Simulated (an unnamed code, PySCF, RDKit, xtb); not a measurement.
# C5H7NO2Si: which of the isomers drawn lies lowest?

Which of a sample of isomers of C5H7NO2Si is the most stable in the gas at 298.15 K, and what are its properties? The sample is small against all isomers, and the most stable one of this formula need not be in it.

Plan: many cheap relaxations first (GFN2-xTB), then density-functional screening, relaxation at B3LYP/def2-SVP, vibrations (at GFN2-xTB) and a final energy. The numbers are computed, not measured.

## Step 1: Candidates

Isomers were taken from a list of plausible structures; this is a sample, not all of them. That gives 14 candidates.

```tsv
label	SMILES	spin
c142	C/C=C(/C#N)O[SiH2]C=O	singlet
c240	C=NC1=C(OC=O)C[SiH2]1	singlet
c272	C=CC(=O)OC[SiH2]C#N	singlet
c313	C=N[C@@H]([SiH3])C(=C=O)C=O	singlet
c370	CC(=O)c1cc([SiH3])no1	singlet
c507	C=C[C@@H]1O[SiH2]O[C@@H]1C#N	singlet
c640	C=C[C@H](C=O)O[SiH2]C#N	singlet
c707	C=CC(=O)[C@H](C#N)O[SiH3]	singlet
c744	O=CNC1=C[Si@H](O)C=C1	singlet
c821	N#C[C@@H]1C[C@H](C=O)[SiH2]O1	singlet
c844	O=C(O[SiH3])c1cc[nH]c1	singlet
c869	C=C(O[SiH3])c1cnco1	singlet
c892	O[SiH2]Oc1ccccn1	singlet
c928	C[Si@@H]1OCC=C(C#N)O1	singlet
```

Candidates are built by distance geometry, with a force field where one applies, in up to four conformers (letters a to d).

Q: Predict the outcome of this search (final energies at CCSD(T)/def2-SVP + MP2/def2-TZVPP - MP2/def2-SVP).

| quantity | value |
| --- | --- |
| lowest structure found | O[SiH2]Oc1ccccn1, singlet |
| next finalist | O=C(O[SiH3])c1cc[nH]c1, singlet, 33.5 kcal/mol higher in G |
| share at equilibrium, among the finalists | 100.0 % |
| dipole moment (PBE0/def2-SVPD) | 3.07 D |
| HOMO energy (PBE0/def2-SVPD) | -7.22 eV |
| LUMO energy (PBE0/def2-SVPD) | -1.17 eV |
| HOMO–LUMO gap (PBE0/def2-SVPD) | 6.05 eV |
| lowest excitation (TD-PBE0/def2-SVPD) | 5.10 eV (f = 0.068) |
| strongest of the states computed, same level | 7.16 eV (f = 0.401) |
| lowest triplet excitation, same level, Tamm-Dancoff | 3.92 eV |
| vertical ionisation energy | 9.02 eV |
| vertical electron affinity | -0.58 eV (unbound: the value depends on the basis) |
| vertical triplet less singlet | +3.93 eV |

`O[SiH2]Oc1ccccn1` comes out lowest. The margin of 33.5 kcal/mol over the next finalist is beyond the usual error of the last level; it says nothing of structures that weren't ranked. r2SCAN-D4/def2-SVP, B3LYP/def2-SVP, HF/def2-SVP and MP2/def2-SVP already put its bonding pattern lowest among the structures in one piece. 2 minima inside the window were never screened. The search is not exhaustive (a finite list of starts, one conformer a finalist), so a lower isomer can't be ruled out. Only 14 drawn patterns were tried, so whole families of isomers are missing, and the result ranks this sample alone. The lowest isomer need not be the one that is made and kept in a bottle, which depends on barriers.

One program was a development build of the unnamed code.
